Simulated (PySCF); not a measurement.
**triplet BH3O3 at 6 levels**

Aim: a comparison of 6 runs (U-wB97X/def2-SVPD, UB2PLYP/def2-SVPD, UBHLYP/def2-SVPD, UCAM-B3LYP/def2-SVPD, UM06-2X/def2-SVPD, USCS-MP2/def2-SVPD) of triplet BH3O3. 

The results are computed with PySCF 2.14.0.

2 further runs of the same task are left out: 1 that didn't finish, 1 set aside as unsound or not needed. Runs told in other sessions of the task aren't counted.

**1. The system as given**

BH3O3: 7 atoms, total charge 0, spin state triplet. As SMILES of the parent species, `OB(O)O`. Geometry: relaxed at PBE0-D4/def2-TZVP. That shape belongs to the parent species and isn't relaxed for this state.

Bond lengths: O1–B2 1.367 Å, B2–O3 1.360 Å, B2–O4 1.376 Å, O1–H5 0.957 Å, O3–H6 0.959 Å, O4–H7 0.957 Å. Angles: O1–B2–O3 116.5°, O1–B2–O4 125.2°, O3–B2–O4 118.3°, B2–O1–H5 115.3°, B2–O3–H6 111.6°, B2–O4–H7 115.8°.

**2. The energy at U-wB97X/def2-SVPD (run 1)**

input.py reads:

```python
from pyscf import gto, dft

mol = gto.M(
    atom='''
O     -2.097029     1.516694     0.608303
B     -0.023055    -0.012850     0.432180
O      0.947131    -0.886848     2.645806
O      1.135158    -0.720553    -1.786547
H     -2.754087     2.113848    -0.966595
H      2.393905    -1.943016     2.370661
H      0.397787    -0.067463    -3.303808
''',
    basis='def2-svpd',
    max_memory=1860,
    charge=0,
    unit='bohr',
    verbose=3,
    spin=2,
)

ks = dft.UKS(mol, xc='wb97x')
ks.grids.level = 5
ks.conv_tol = 1e-10
ks.kernel()
if not ks.converged:
    ks = ks.newton().run(ks.mo_coeff, ks.mo_occ)

etot = ks.e_tot
print(f'total energy: {etot:.8f} hartree')
```

Started as:

```
$ OMP_NUM_THREADS=1 python input.py
```

Log:

```text
WARN: HOMO -0.000903512411476903 >= LUMO -0.474486123437211

WARN: HOMO -0.134237096445736 >= LUMO -0.25132509960577

WARN: HOMO -0.139305543837114 >= LUMO -0.271279340672152

WARN: HOMO -0.136782892162439 >= LUMO -0.277570761599773

WARN: HOMO -0.1358981205299 >= LUMO -0.266604533360842

WARN: HOMO -0.136576779652368 >= LUMO -0.267385592685913

WARN: HOMO -0.136553918695725 >= LUMO -0.267838459718305

WARN: HOMO -0.136449475287885 >= LUMO -0.267192349160068

WARN: HOMO -0.136434260602718 >= LUMO -0.266977227116439

WARN: HOMO -0.136420524071886 >= LUMO -0.266633016098709

WARN: HOMO -0.136463263264444 >= LUMO -0.265965779152858

WARN: HOMO -0.136533527437029 >= LUMO -0.26507681296053

WARN: HOMO -0.137729828966636 >= LUMO -0.260949384521365

WARN: HOMO -0.136693997773829 >= LUMO -0.263051167966493

WARN: HOMO -0.137046895918504 >= LUMO -0.261341112492468

WARN: HOMO -0.136485868036567 >= LUMO -0.262771042734141

WARN: HOMO -0.136314242361022 >= LUMO -0.263053942529899

WARN: HOMO -0.136328569121746 >= LUMO -0.263027124273252

WARN: HOMO -0.136366138775592 >= LUMO -0.26283589033786

WARN: HOMO -0.136730815220213 >= LUMO -0.261591846955538

WARN: HOMO -0.136800824760069 >= LUMO -0.260856307843122

WARN: HOMO -0.136700986794846 >= LUMO -0.260752835906687

WARN: HOMO -0.13671647251881 >= LUMO -0.260682894299272

WARN: HOMO -0.136721485786844 >= LUMO -0.260702185266407

WARN: HOMO -0.136720727674901 >= LUMO -0.260705807473255

WARN: HOMO -0.136722005784871 >= LUMO -0.260704555152482

WARN: HOMO -0.136722181576502 >= LUMO -0.260705226896805

converged SCF energy = -251.946538289437  <S^2> = 2.0142466  2S+1 = 3.0094827
total energy: -251.94653829 hartree
```

It took 1.9 min on 1 thread of Arm Neoverse V1, shared host; peak memory 0.61 GiB.

**3. A single-point energy at UB2PLYP/def2-SVPD (run 2)**

calc.py reads:

```python
from pyscf import gto, dft, mp

system = gto.M(
    atom=[
    ('O', (-1.109700, 0.802600, 0.321900)),
    ('B', (-0.012200, -0.006800, 0.228700)),
    ('O', (0.501200, -0.469300, 1.400100)),
    ('O', (0.600700, -0.381300, -0.945400)),
    ('H', (-1.457400, 1.118600, -0.511500)),
    ('H', (1.266800, -1.028200, 1.254500)),
    ('H', (0.210500, -0.035700, -1.748300)),
],
    basis='def2-svpd',
    verbose=4,
    charge=0,
    max_memory=1860,
    spin=2,
)

myscf = dft.UKS(system, xc='0.53*HF + 0.47*B88, 0.73*LYP')
myscf.grids.level = 5
myscf.conv_tol = 1e-10
myscf.kernel()
if not myscf.converged:
    myscf = myscf.newton().run(myscf.mo_coeff, myscf.mo_occ)

pt = mp.MP2(myscf, frozen=4).run()
e_final = myscf.e_tot + 0.27 * pt.e_corr
print('PT2 part  %.8f' % (0.27 * pt.e_corr))
print('Final energy', e_final)
```

Started as:

```
$ OMP_NUM_THREADS=1 python calc.py
```

Log:

```text
PySCF version 2.14.0

[... 64 lines left out ...]
[... the frontier-level lines of each cycle are left out ...]
[... 11 lines left out ...]
[... 11 lines left out ...]
[... 11 lines left out ...]
[... 11 lines left out ...]
[... 11 lines left out ...]
[... 11 lines left out ...]
[... 11 lines left out ...]
[... 5 lines left out ...]

cycle= 17 E= -251.60222288391  delta_E= -8.86e-09  |g|= 1.72e-05  |ddm|= 0.00272


cycle= 18 E= -251.602222884471  delta_E= -5.61e-10  |g|= 5.59e-06  |ddm|= 0.00093


cycle= 19 E= -251.60222288449  delta_E= -1.83e-11  |g|= 2.74e-06  |ddm|= 0.000147


Extra cycle  E= -251.602222884502  delta_E= -1.22e-11  |g|= 2.29e-06  |ddm|= 7.45e-05
converged SCF energy = -251.602222884502  <S^2> = 2.009475  2S+1 = 3.00631

******** <class 'pyscf.mp.ump2.UMP2'> ********
nocc = (np.int64(13), np.int64(11)), nmo = (109, 109)
frozen orbitals 4
E(UMP2) = -252.39512805408  E_corr = -0.792905169578431
E(SCS-UMP2) = -252.364824392501  E_corr = -0.762601507999571
E_corr(same-spin) = -0.217943879416785
E_corr(oppo-spin) = -0.574961290161647
PT2 part  -0.21408440
Final energy -251.81630728028802
```

Run time: 69 s. Hardware: 1 thread of Arm Neoverse V1, shared host; peak memory 0.61 GiB.

Runs 3 to 5 aren't shown in full; the table further down has their settings and results.

**4. A single-point energy at USCS-MP2/def2-SVPD (run 6)**

calc.py reads:

```python
from pyscf import gto, mp

mol = gto.Mole()
mol.atom = [
    ('O', (-1.109700, 0.802600, 0.321900)),
    ('B', (-0.012200, -0.006800, 0.228700)),
    ('O', (0.501200, -0.469300, 1.400100)),
    ('O', (0.600700, -0.381300, -0.945400)),
    ('H', (-1.457400, 1.118600, -0.511500)),
    ('H', (1.266800, -1.028200, 1.254500)),
    ('H', (0.210500, -0.035700, -1.748300)),
]
mol.spin = 2
mol.verbose = 4
mol.basis = 'def2-svpd'
mol.charge = 0
mol.max_memory = 1860
mol.build()

myscf = mol.UHF()
myscf.conv_tol = 1e-10
myscf.kernel()
if not myscf.converged:
    myscf = myscf.newton().run(myscf.mo_coeff, myscf.mo_occ)

pt = mp.MP2(myscf, frozen=4).run()
energy = myscf.e_tot + 1.2 * pt.e_corr_os + pt.e_corr_ss / 3
print(f'total energy: {energy:.8f} hartree')
```

Started as:

```
$ OMP_NUM_THREADS=1 python calc.py
```

Log:

```text
PySCF version 2.14.0

[... 42 lines left out ...]
WARN: HOMO 0.0154376005595172 >= LUMO -0.488701757641798
[... 5 lines left out ...]
WARN: HOMO -0.131500230167493 >= LUMO -0.253961336984856
[... 5 lines left out ...]
WARN: HOMO -0.126242562368395 >= LUMO -0.208147787695774
[... 5 lines left out ...]
WARN: HOMO -0.12424798298573 >= LUMO -0.181268190501976
[... 5 lines left out ...]
WARN: HOMO -0.126306825795919 >= LUMO -0.151894848346847
[... 5 lines left out ...]
WARN: HOMO -0.12979662188074 >= LUMO -0.134798052143495
[... 62 lines left out ...]
converged SCF energy = -250.739953695225  <S^2> = 2.007027  2S+1 = 3.004681
[... 1 line left out ...]
******** <class 'pyscf.mp.ump2.UMP2'> ********
nocc = (np.int64(13), np.int64(11)), nmo = (109, 109)
frozen orbitals 4
E(UMP2) = -251.368272488583  E_corr = -0.628318793357454
E(SCS-UMP2) = -251.346678265798  E_corr = -0.606724570572507
E_corr(same-spin) = -0.169913055526658
E_corr(oppo-spin) = -0.458405737830795
total energy: -251.34667827 hartree
```

Run time: 8.7 s. Hardware: 1 thread of Arm Neoverse V1, shared host; peak memory 0.35 GiB.

**5. All runs side by side**

```
run                 level  frozen core orbitals  integration grid  energy (Eh)  dipole moment (D) of the reference  HOMO energy (eV)   ⟨S²⟩  wall time
  1     U-wB97X/def2-SVPD                     –                 5  -251.946538                                0.43             -3.72  2.014    1.9 min
  2     UB2PLYP/def2-SVPD                     4                 5  -251.816307                                2.47             -3.02  2.009       69 s
  3      UBHLYP/def2-SVPD                     –                 5  -251.905850                                1.96             -3.05  2.010       73 s
  4  UCAM-B3LYP/def2-SVPD                     –                 5  -251.947044                                0.33             -3.38  2.011    2.9 min
  5     UM06-2X/def2-SVPD                     –                 5  -251.922262                                0.25             -3.23  2.022    3.9 min
  6    USCS-MP2/def2-SVPD                     4                 –  -251.346678                                5.50             -3.84  2.007      8.7 s
```

**6. Summary of results**

| quantity | value |
| --- | --- |
| run 6: total energy | -251.34668 Eh |
| run 6: dipole moment (Hartree–Fock density) | 5.50 D |
| run 6: HOMO energy (Hartree–Fock orbitals) (highest over α and β) | -3.84 eV |
| run 6: LUMO energy (Hartree–Fock orbitals) (lowest over α and β) | -2.80 eV |
| run 6: correlation energy (4 core orbitals frozen) | -606.7 mEh |
| run 6: ⟨S²⟩ of the reference determinant | 2.007 |

**Reading.** Over runs 1, 2, 3, 4, 5 the dipole moment (its size) runs from 0.25 D (UM06-2X/def2-SVPD) to 2.47 D (UB2PLYP/def2-SVPD). A double hybrid's value is that of its SCF part. Totals of different functionals can't be ranked against each other. All runs together took 11 min, the longest 3.9 min.
